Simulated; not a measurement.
# Tl2Zn: one candidate structure, part 2 of 2

Where does Tl2Zn go from the start given, Cu2Sb type (P4/nmm, No. 129)?

DFT PBE, scalar-relativistic, plane waves, PAW.

### Step 4. Relaxing cell and atoms

input.yaml reads:

```yaml
crystal:
  lattice:
    - [4.7889565268, 0.0, 0.0]
    - [0.0, 4.7889565268, 0.0]
    - [0.0, 0.0, 7.3141443926]
  atoms:
    - { symbol: Zn, position: [0.0, 0.5, 0.7436033317] }
    - { symbol: Zn, position: [0.5, 0.0, 0.2563966683] }
    - { symbol: Tl, position: [0.0, 0.0, 0.0] }
    - { symbol: Tl, position: [0.5, 0.5, 0.0] }
    - { symbol: Tl, position: [0.0, 0.5, 0.349723131] }
    - { symbol: Tl, position: [0.5, 0.0, 0.650276869] }
basis:
  ecutwfc: 420
kpoints:
  mp_grid: { grid: [8, 8, 6] }
hamiltonian:
  xc: pbe
scf:
  occupations: { method: gaussian, width: 0.1 }
output:
  forces: true
  stress: true
  eigenvalues: true
relax:
  adjacent_minimum: "off"
  f_tol: 0.01
  max_steps: 80
  cell: { stress_tol: 0.05 }
```

On the command line:

```
dft run input.yaml --threads 1 --pin off --max-ram 2560MiB --backend cpu --events-out ev --progress --plain --runs-dir out
```

The program printed:

```text
Warning: RAYON_NUM_THREADS=1 ignored (pool sized by the plan → 1); use --threads N
Engine: dft, x86_64-unknown-linux-gnu
Pseudopotentials: kind: paw
Pseudopotential: Zn, paw, valence charge 12, recommended cutoff 420 eV (normal), Zn.paw
Pseudopotential: Tl, paw, valence charge 13, recommended cutoff 420 eV (normal), Tl.paw
Functional definition: PBE
  parameter kappa = 0.804
  parameter beta = 0.06672455060314922
  exchange = pbe_x(kappa = kappa, mu = beta*pi^2/3)
  correlation = pbe_c(beta = beta)
Crystal: 6 atoms, lattice volume = 167.743 Å³
Basis set: ecut = 420 eV, 3261 PW (Γ), exchange–correlation on 72×72×100 points (8 copies of the dense FFT grid, shifted against one another)
Bands: 46, of which v1, the nominal top of the filled ones, is band 38 counted from 1 (37 counted from 0)
Symmetry: 16 space group operations
Space group: P4/nmm (ITA 129), of the structure as read, at distance tolerance 5.5e-5 Å
k-points: 60 of 384
Non-local potential: Zn, projectors of the file, l = 0: 2, l = 1: 2, l = 2: 3, l = 3: 1
Non-local potential: Tl, projectors of the file, l = 0: 2, l = 1: 2, l = 2: 2, l = 3: 1
PAW form: soft (Blöchl's): semilocal exchange-correlation on the pseudo side does not see the compensation charge
PAW one-centre angular grid: Zn, 590 points (default); XC on 64 Gauss nodes
PAW one-centre angular grid: Tl, 590 points (default); XC on 64 Gauss nodes
Initial density: superposition of atomic densities (neutral atoms: chi_scale 0, normalization atom), corrected by the library's trained network
Initial wavefunctions: pseudopotential atomic-orbital guess
Functional: x = pbe(κ = 0.804, μ = 0.2195149727645171), c = pbe(β = 0.06672455060314922)
SCF iter   1: F=—  HF=-52413.696031 eV  |F-HF|=—  |Δ(HF+E_count)|=         —  Δρ=1.82e-3  dr2=1.96e-2  ethr=1.77e-3  ⟨swp⟩=7.0  Hψ=11817  notcnv=0  defer=1
preconditioner: auto → Kerker (q_TF=auto, 2.391 Å⁻¹)  [metal: Δε(μ)=0.042 eV  Ē_g=11.420 eV  σ=0.100 eV  W_gap=0.23  n_scr=36 (ndim 8)  ℏωp=25.0 eV  f_vac=0.007  D(μ)=4.10/eV (n_scr^D=28)]
SCF iter   2: F=—  HF=-52413.691547 eV  |F-HF|=—  |Δ(HF+E_count)|=   4.48e-3  Δρ=1.22e-3  dr2=9.79e-3  ethr=2.58e-5  ⟨swp⟩=1.2  Hψ=3473  notcnv=0  defer=1
SCF iter   3: F=—  HF=-52413.689651 eV  |F-HF|=—  |Δ(HF+E_count)|=   1.90e-3  Δρ=2.80e-4  dr2=2.09e-4  ethr=1.29e-5  ⟨swp⟩=2.3  Hψ=4479  notcnv=0  defer=1
SCF iter   4: F=—  HF=-52413.689614 eV  |F-HF|=—  |Δ(HF+E_count)|=   3.67e-5  Δρ=1.11e-4  dr2=9.02e-5  ethr=2.75e-7  ⟨swp⟩=2.0  Hψ=4731  notcnv=0  defer=1
SCF iter   5: F=—  HF=-52413.689605 eV  |F-HF|=—  |Δ(HF+E_count)|=   8.99e-6  Δρ=4.66e-5  dr2=1.08e-5  ethr=1.19e-7  ⟨swp⟩=2.0  Hψ=2947  notcnv=0  defer=1
SCF iter   6: F=—  HF=-52413.689607 eV  |F-HF|=—  |Δ(HF+E_count)|=   1.97e-6  Δρ=3.54e-5  dr2=2.55e-6  ethr=1.42e-8  ⟨swp⟩=2.0  Hψ=3667  notcnv=0  defer=1
SCF iter   7: F=—  HF=-52413.689607 eV  |F-HF|=—  |Δ(HF+E_count)|=   3.93e-7  Δρ=2.37e-5  dr2=7.87e-7  ethr=3.35e-9  ⟨swp⟩=2.0  Hψ=3664  notcnv=0  defer=1
SCF iter   8: F=-52413.689607 eV  HF=-52413.689607 eV  |F-HF|=3.71e-8  |Δ(HF+E_count)|=   1.54e-8  Δρ=5.62e-6  dr2=9.07e-8  ethr=1.32e-10  ⟨swp⟩=7.2  Hψ=12372  notcnv=0
SCF 1 converged in 8 iterations: F = -52413.689607 eV  dr2 = 9.07e-8
relax step   1: F+E_penalty+E_count = -52413.68960661 eV  Δ(F+E_penalty+E_count) = +0.000e0 eV  max|allowed force component| = 1.015e-1 eV/Å  Δτ_max = 0.0000 Å  P = +0.190 GPa  Ω = 167.743 Å³  (8 SCF iters, dr2 threshold 1.00e-7 eV, accepted)
Crystal: 6 atoms, lattice volume = 168.433 Å³
Basis set: ecut = 420 eV, 3257 PW (Γ), exchange–correlation on 72×72×100 points (8 copies of the dense FFT grid, shifted against one another)
Initial density: handed on by an earlier stage of this run
Initial wavefunctions: those handed on with the density
iter 1 solved again at ethr=1.15e-6 eV; its pass at ethr=3.10e-3 eV (dr2=8.72e-4 eV) is discarded
SCF iter   1: F=—  HF=-52413.696032 eV  |F-HF|=—  |Δ(HF+E_count)|=         —  Δρ=6.18e-4  dr2=8.33e-4  ethr=1.15e-6  ⟨swp⟩=2.0  Hψ=13722  notcnv=0
preconditioner: auto → Kerker (q_TF=auto, 2.389 Å⁻¹)  [metal: Δε(μ)=0.020 eV  Ē_g=11.409 eV  σ=0.100 eV  W_gap=0.11  n_scr=36 (ndim 8)  ℏωp=24.9 eV  f_vac=0.006  D(μ)=4.31/eV (n_scr^D=28)]
SCF iter   2: F=—  HF=-52413.695948 eV  |F-HF|=—  |Δ(HF+E_count)|=   8.42e-5  Δρ=3.78e-4  dr2=3.81e-4  ethr=1.10e-6  ⟨swp⟩=1.0  Hψ=2760  notcnv=0
SCF iter   3: F=—  HF=-52413.695929 eV  |F-HF|=—  |Δ(HF+E_count)|=   1.88e-5  Δρ=1.91e-4  dr2=6.07e-5  ethr=5.01e-7  ⟨swp⟩=2.0  Hψ=3707  notcnv=0
SCF iter   4: F=—  HF=-52413.695904 eV  |F-HF|=—  |Δ(HF+E_count)|=   2.50e-5  Δρ=5.76e-5  dr2=1.56e-5  ethr=7.98e-8  ⟨swp⟩=2.0  Hψ=3736  notcnv=0
SCF iter   5: F=—  HF=-52413.695903 eV  |F-HF|=—  |Δ(HF+E_count)|=   1.40e-6  Δρ=1.79e-5  dr2=2.00e-6  ethr=2.05e-8  ⟨swp⟩=2.0  Hψ=3016  notcnv=0
SCF iter   6: F=-52413.695903 eV  HF=-52413.695903 eV  |F-HF|=5.82e-10  |Δ(HF+E_count)|=   2.99e-7  Δρ=6.60e-6  dr2=1.43e-7  ethr=7.89e-10  ⟨swp⟩=5.3  Hψ=10546  notcnv=0
SCF 2 converged in 6 iterations: F = -52413.695903 eV  dr2 = 1.43e-7
relax step   2: F+E_penalty+E_count = -52413.69590254 eV  Δ(F+E_penalty+E_count) = -6.296e-3 eV  max|allowed force component| = 3.470e-2 eV/Å  Δτ_max = 0.0335 Å  P = +0.075 GPa  Ω = 168.433 Å³  energy of the carried Pulay correction = -1.993e-4 eV  (6 SCF iters, dr2 threshold 6.00e-7 eV, accepted)
Crystal: 6 atoms, lattice volume = 168.996 Å³
Basis set: ecut = 420 eV, 3297 PW (Γ), exchange–correlation on 72×72×100 points (8 copies of the dense FFT grid, shifted against one another)
iter 1 solved again at ethr=3.06e-6 eV; its pass at ethr=3.10e-3 eV (dr2=2.32e-3 eV) is discarded
SCF iter   1: F=—  HF=-52413.703533 eV  |F-HF|=—  |Δ(HF+E_count)|=         —  Δρ=9.82e-4  dr2=2.10e-3  ethr=3.06e-6  ⟨swp⟩=2.0  Hψ=15338  notcnv=0
preconditioner: auto → Kerker (q_TF=auto, 2.388 Å⁻¹)  [metal: Δε(μ)=0.012 eV  Ē_g=11.395 eV  σ=0.100 eV  W_gap=0.07  n_scr=36 (ndim 8)  ℏωp=24.9 eV  f_vac=0.004  D(μ)=3.95/eV (n_scr^D=28)]
SCF iter   2: F=—  HF=-52413.703380 eV  |F-HF|=—  |Δ(HF+E_count)|=   1.53e-4  Δρ=6.07e-4  dr2=1.04e-3  ethr=2.76e-6  ⟨swp⟩=1.0  Hψ=2760  notcnv=0
SCF iter   3: F=—  HF=-52413.703298 eV  |F-HF|=—  |Δ(HF+E_count)|=   8.17e-5  Δρ=2.05e-4  dr2=1.04e-4  ethr=1.37e-6  ⟨swp⟩=2.0  Hψ=3658  notcnv=0
SCF iter   4: F=—  HF=-52413.703294 eV  |F-HF|=—  |Δ(HF+E_count)|=   3.62e-6  Δρ=1.12e-4  dr2=4.59e-5  ethr=1.37e-7  ⟨swp⟩=2.0  Hψ=3675  notcnv=0
SCF iter   5: F=—  HF=-52413.703287 eV  |F-HF|=—  |Δ(HF+E_count)|=   7.17e-6  Δρ=3.77e-5  dr2=9.33e-6  ethr=6.05e-8  ⟨swp⟩=2.3  Hψ=3666  notcnv=0
SCF iter   6: F=—  HF=-52413.703286 eV  |F-HF|=—  |Δ(HF+E_count)|=   1.26e-6  Δρ=1.15e-5  dr2=6.60e-7  ethr=1.23e-8  ⟨swp⟩=2.2  Hψ=3519  notcnv=0
SCF iter   7: F=-52413.703286 eV  HF=-52413.703286 eV  |F-HF|=1.19e-8  |Δ(HF+E_count)|=   7.84e-8  Δρ=3.76e-6  dr2=5.18e-8  ethr=4.33e-10  ⟨swp⟩=5.1  Hψ=10039  notcnv=0
SCF 3 converged in 7 iterations: F = -52413.703286 eV  dr2 = 5.18e-8
relax step   3: F+E_penalty+E_count = -52413.70328586 eV  Δ(F+E_penalty+E_count) = -7.383e-3 eV  max|allowed force component| = 5.169e-2 eV/Å  Δτ_max = 0.0545 Å  P = -0.032 GPa  Ω = 168.996 Å³  energy of the carried Pulay correction = -3.610e-4 eV  (7 SCF iters, dr2 threshold 3.29e-7 eV, accepted)
[... 11 lines left out ...]
relax step   4: F+E_penalty+E_count = -52413.71366377 eV  Δ(F+E_penalty+E_count) = -1.038e-2 eV  max|allowed force component| = 1.045e-1 eV/Å  Δτ_max = 0.0395 Å  P = -0.216 GPa  Ω = 169.037 Å³  energy of the carried Pulay correction = -3.729e-4 eV  (6 SCF iters, dr2 threshold 5.33e-7 eV, accepted)
[... 10 lines left out ...]
relax step   5: F+E_penalty+E_count = -52413.72394433 eV  Δ(F+E_penalty+E_count) = -1.028e-2 eV  max|allowed force component| = 6.649e-2 eV/Å  Δτ_max = 0.0387 Å  P = -0.213 GPa  Ω = 167.778 Å³  energy of the carried Pulay correction = -1.013e-5 eV  (6 SCF iters, dr2 threshold 6.00e-7 eV, accepted)
[... 12 lines left out ...]
relax step   6: F+E_penalty+E_count = -52413.73088987 eV  Δ(F+E_penalty+E_count) = -6.946e-3 eV  max|allowed force component| = 1.550e-2 eV/Å  Δτ_max = 0.0584 Å  P = +0.155 GPa  Ω = 164.297 Å³  energy of the carried Pulay correction = +1.011e-3 eV  (7 SCF iters, dr2 threshold 2.76e-7 eV, accepted)
[... 12 lines left out ...]
relax step   7: F+E_penalty+E_count = -52413.73135988 eV  Δ(F+E_penalty+E_count) = -4.700e-4 eV  max|allowed force component| = 7.798e-3 eV/Å  Δτ_max = 0.0068 Å  P = -0.036 GPa  Ω = 165.672 Å³  energy of the carried Pulay correction = +6.046e-4 eV  (7 SCF iters, dr2 threshold 8.96e-8 eV, accepted)
[... 11 lines left out ...]
relax step   8: F+E_penalty+E_count = -52413.73152590 eV  Δ(F+E_penalty+E_count) = -1.660e-4 eV  max|allowed force component| = 2.590e-3 eV/Å  Δτ_max = 0.0046 Å  P = +0.012 GPa  Ω = 165.366 Å³  energy of the carried Pulay correction = +6.946e-4 eV  (6 SCF iters, dr2 threshold 7.05e-9 eV, accepted)
Basis set: ecut = 420 eV, 3243 PW (Γ), exchange–correlation on 64×64×108 points (8 copies of the dense FFT grid, shifted against one another)
Initial wavefunctions: pseudopotential atomic-orbital guess (no wavefunctions were taken with the density)
iter 1 solved again at ethr=8.70e-8 eV; its pass at ethr=3.10e-3 eV (dr2=6.61e-5 eV) is discarded
SCF iter   1: F=—  HF=-52413.729191 eV  |F-HF|=—  |Δ(HF+E_count)|=         —  Δρ=4.07e-4  dr2=8.05e-6  ethr=8.70e-8  ⟨swp⟩=3.0  Hψ=19665  notcnv=0
preconditioner: auto → Kerker (q_TF=auto, 2.397 Å⁻¹)  [metal: Δε(μ)=0.006 eV  Ē_g=11.409 eV  σ=0.100 eV  W_gap=0.03  n_scr=38 (ndim 8)  ℏωp=25.2 eV  f_vac=0.000  D(μ)=3.85/eV (n_scr^D=20)]
SCF iter   2: F=—  HF=-52413.730633 eV  |F-HF|=—  |Δ(HF+E_count)|=   1.44e-3  Δρ=2.12e-4  dr2=4.04e-6  ethr=1.06e-8  ⟨swp⟩=2.0  Hψ=3836  notcnv=0
SCF iter   3: F=—  HF=-52413.731065 eV  |F-HF|=—  |Δ(HF+E_count)|=   4.31e-4  Δρ=6.41e-5  dr2=2.33e-7  ethr=5.32e-9  ⟨swp⟩=2.0  Hψ=3760  notcnv=0
SCF iter   4: F=—  HF=-52413.731109 eV  |F-HF|=—  |Δ(HF+E_count)|=   4.42e-5  Δρ=4.46e-6  dr2=8.46e-9  ethr=3.07e-10  ⟨swp⟩=2.4  Hψ=4953  notcnv=0
SCF iter   5: F=—  HF=-52413.731109 eV  |F-HF|=—  |Δ(HF+E_count)|=   1.70e-7  Δρ=1.42e-6  dr2=8.30e-10  ethr=1.11e-11  ⟨swp⟩=2.0  Hψ=3744  notcnv=0
SCF iter   6: F=—  HF=-52413.731109 eV  |F-HF|=—  |Δ(HF+E_count)|=   8.43e-9  Δρ=4.25e-7  dr2=1.07e-10  ethr=1.09e-12  ⟨swp⟩=2.9  Hψ=5169  notcnv=0
SCF iter   7: F=-52413.731109 eV  HF=-52413.731109 eV  |F-HF|=1.46e-11  |Δ(HF+E_count)|=   1.11e-9  Δρ=7.62e-8  dr2=1.50e-11  ethr=1.00e-12  ⟨swp⟩=4.0  Hψ=8395  notcnv=0
SCF 9 converged in 7 iterations: F = -52413.731109 eV  dr2 = 1.50e-11
relax step   9: F+E_penalty+E_count = -52413.73110894 eV  Δ(F+E_penalty+E_count) = +4.170e-4 eV  max|allowed force component| = 2.439e-3 eV/Å  Δτ_max = 0.0000 Å  P = +0.007 GPa  Ω = 165.366 Å³  stress off target by 2.14e-2 GPa  SCF on the basis re-selected at this cell (its energy is not comparable with the rows above)  (7 SCF iters)
basis re-selected at this cell: Δ(F+E_penalty+E_count) = +4.170e-4 eV, ΔP = -0.004 GPa vs the last step (what re-selecting the basis moved, of the pressure what is left beyond the Pulay correction that the steps carried, after the strain that the cell walked since its last selection, with what the two solves' SCF thresholds leave and, on support functions, any second-order correction that the steps lacked; it is no measure of the basis error at this ecutwfc). The dense FFT grid was sized anew with the basis: this SCF ran on 32×32×54 points, the steps before it on 36×36×50, so part of this shift can come from that change (see relax.cell in the input reference). This SCF's stress stands 2.14e-2 GPa from its target on what of the cell is left free (relax.cell.stress_tol is 5.00e-2 GPa) and its largest allowed force component is 2.44e-3 eV/Å (relax.f_tol is 1.00e-2 eV/Å): within both
SCF converged after 7 iterations
Free energy (F): -52413.731109 eV
Harris-Foulkes:  -52413.731109 eV  (|F-HF|=1.46e-11)
Internal energy: -52413.711864 eV  (E = F + TS)
E sigma→0 (E₀):  -52413.721486 eV
Entropy (-TS):   -0.019245 eV (-3.207 meV/atom)
Fermi energy:    8.716976 eV
--- Per-component energies (eV) ---
  E_band       = 3.997705
  E_kinetic    = 1593.466395
  E_local      = -7403.025034  (includes V_loc(G=0)·N_el)
  E_nonlocal   = 2492.465968
  E_hartree    = 2934.976609
  E_xc         = -1194.649118
  E_vxc        = -668.665828  (∫ρ·V_xc dr)
  E_paw        = -44309.507634  (= ΣΔE_a)
  E_vpaw       = -1880.196633  (= ΣTr[D̂ρ^β])
  E_aug_tail   = -0.000571  (compensation charges beyond the density's cutoff)
  E_ewald      = -6527.438478
  E_smearing   = -0.019245  (= −TS)
  E_closure    = 0.000000  (closes the sum)
  Σ components = -52413.731109   (vs F -52413.731109, Δ=0.00e0)
--- Forces (eV/Å), atoms counted from 1 ---
  atom   1  Zn     0.00000000     0.00000000    -0.00243913
  atom   2  Zn     0.00000000     0.00000000     0.00243913
  atom   3  Tl     0.00000000     0.00000000     0.00000000
  atom   4  Tl     0.00000000     0.00000000     0.00000000
  atom   5  Tl     0.00000000     0.00000000     0.00036719
  atom   6  Tl     0.00000000     0.00000000    -0.00036719
  max |Σ_I F_I| component: 1.39e-17 eV/Å
--- Stress (GPa, compression-positive) ---
        0.000535       0.000000       0.000000
        0.000000       0.000535       0.000000
        0.000000       0.000000       0.021359
  P = ⅓ Tr σ = 0.0075 GPa (0.075 kbar)
--- Band table (eV; the first three rows and the last of 60) ---
  k-point 0: bands = ["-3.2744", "-3.1190", "-2.9893", "-2.9060", "-2.9060", "-2.7186", "-2.6863", "-2.6734", "-2.6734", "-2.6464", "-2.5995", "-2.5759", "-2.5410", "-2.4979", "-2.4979", "-2.4768", "-2.4768", "-2.4298", "-2.3925", "-2.1087", "-0.7173", "1.5189", "1.7236", "1.7324", "1.7324", "1.7359", "1.7385", "1.7712", "1.7712", "1.7824", "1.7888", "1.9147", "2.6888", "6.0667", "6.2265", "7.8324", "7.8324", "9.0019", "10.7700", "10.8882", "10.8882", "10.9765", "11.1607", "11.1607", "11.8561", "12.1904"]
  k-point 1: bands = ["-3.2743", "-3.1156", "-2.9897", "-2.9099", "-2.9099", "-2.7110", "-2.6921", "-2.6619", "-2.6619", "-2.6473", "-2.5949", "-2.5891", "-2.5402", "-2.5113", "-2.5113", "-2.4710", "-2.4710", "-2.4243", "-2.3926", "-2.1087", "-0.6673", "1.3267", "1.6635", "1.7237", "1.7332", "1.7332", "1.7384", "1.7410", "1.7685", "1.7685", "1.7827", "1.7885", "3.2463", "6.0668", "6.2318", "7.9103", "7.9103", "8.8316", "9.5260", "10.2339", "10.2339", "11.6989", "11.8697", "11.8697", "12.1232", "12.8525"]
  k-point 2: bands = ["-3.2741", "-3.1087", "-2.9906", "-2.9170", "-2.9170", "-2.7026", "-2.6894", "-2.6491", "-2.6347", "-2.6347", "-2.6201", "-2.5868", "-2.5387", "-2.5369", "-2.5369", "-2.4653", "-2.4653", "-2.4148", "-2.3927", "-2.1087", "-0.5413", "0.8547", "1.6230", "1.7240", "1.7350", "1.7353", "1.7353", "1.7381", "1.7627", "1.7627", "1.7836", "1.7876", "4.0731", "6.0670", "6.2566", "7.9290", "8.1119", "8.1119", "9.0425", "9.6032", "9.6032", "12.0102", "12.2342", "12.6255", "12.6255", "14.5976"]
  k-point 59: bands = ["-3.0630", "-3.0630", "-2.9845", "-2.9845", "-2.7074", "-2.7074", "-2.6491", "-2.6491", "-2.6345", "-2.6345", "-2.6179", "-2.6179", "-2.5900", "-2.5900", "-2.5760", "-2.5760", "-2.4646", "-2.4646", "-2.3474", "-2.3474", "1.5535", "1.5535", "1.6001", "1.6001", "1.7255", "1.7255", "1.7291", "1.7291", "1.7906", "1.7906", "3.2395", "3.2395", "3.3282", "3.3282", "4.8015", "4.8015", "6.3620", "6.3620", "9.3400", "9.3400", "10.3532", "10.3532", "10.6494", "10.6494", "11.6236", "11.6236"]
--- Relaxed structure (8 steps of the walk, 8 accepted, 1 SCFs on fresh bases) ---
  F+E_penalty+E_count = -52413.73110894 eV   max|allowed force component| = 2.439e-3 eV/Å   (the final SCF, on the basis selected at the relaxed cell)
  cell:  # Å, volume = 165.3660 Å³
    - [4.581548938026669, -8.779954069718156e-34, 0.0]
    - [-8.779954069718156e-34, 4.581548938026669, 0.0]
    - [0.0, 0.0, 7.878099622262802]
  atoms:
    - { symbol: Zn, position: [-4.77042143709879e-35, 0.5, 0.7311546397277032] }
    - { symbol: Zn, position: [0.5, 3.704800402576729e-36, 0.26884536027229694] }
    - { symbol: Tl, position: [4.96940718310291e-35, 5.747022532619014e-36, -3.9528967957206695e-20] }
    - { symbol: Tl, position: [0.5, 0.5, -3.9528967957206593e-20] }
    - { symbol: Tl, position: [-1.8327634500379532e-36, 0.5, 0.3610369003469898] }
    - { symbol: Tl, position: [0.5, -1.8602549017885207e-35, 0.63896309965301] }
```

It took 5.9 min on 1 thread of Intel Xeon Platinum 8259CL at 2.50GHz (Skylake/Cascade Lake), shared host; peak memory 0.69 GiB.

The steps of the relaxation:

```
step  E - E(step 1) (eV/cell)  largest force component (eV/Å)  pressure (GPa)  volume (Å³)
   1                   0.0000                          0.1015            0.19       167.74
   2                  -0.0063                          0.0347            0.08       168.43
   3                  -0.0137                          0.0517           -0.03       169.00
   4                  -0.0241                          0.1045           -0.22       169.04
   5                  -0.0343                          0.0665           -0.21       167.78
   6                  -0.0413                          0.0155            0.15       164.30
   7                  -0.0418                          0.0078           -0.04       165.67
   8                  -0.0419                          0.0026            0.01       165.37
   9                  -0.0415                          0.0024            0.01       165.37
```

Step 1 is the start. Step 9 repeats the geometry before it on a plane-wave basis chosen anew for that cell, so its energy need not be comparable with the rows above.

|  | before | after | change |
| --- | --- | --- | --- |
| a (Å) | 4.789 | 4.582 | -4.3 % |
| b (Å) | 4.789 | 4.582 | -4.3 % |
| c (Å) | 7.314 | 7.878 | +7.7 % |
| volume (Å³/atom) | 27.96 | 27.56 | -1.4 % |
| shortest distance (Å) | 2.881 | 2.916 | +1.2 % |
| space group (0.01 Å) | P4/nmm | P4/nmm | same |

Forces and stress were held to the start's 16 operations: a distortion of lower symmetry was not tested.

### Step 5. Results

What follows sums up all 2 parts. Changes of volume or cell count from the first structure of part 1.

Formation energies count from the elements, computed with the same settings in runs not shown here.

| quantity | value |
| --- | --- |
| cell | a = 4.582 Å, b = 4.582 Å, c = 7.878 Å, α = 90.00°, β = 90.00°, γ = 90.00° |
| space group | P4/nmm (No. 129) |
| volume | 27.56 Å³/atom |
| gap on the mesh | none (metal) |
| formation energy from the elements | +0.157 eV/atom |

The space group stayed P4/nmm, and from the first guess the volume went from 22.28 to 27.56 Å³/atom. The formation energy of +0.16 eV/atom is positive, so the elements lie lower than this structure; another structure of the compound can lie lower. The runs treat Tl without spin-orbit coupling.
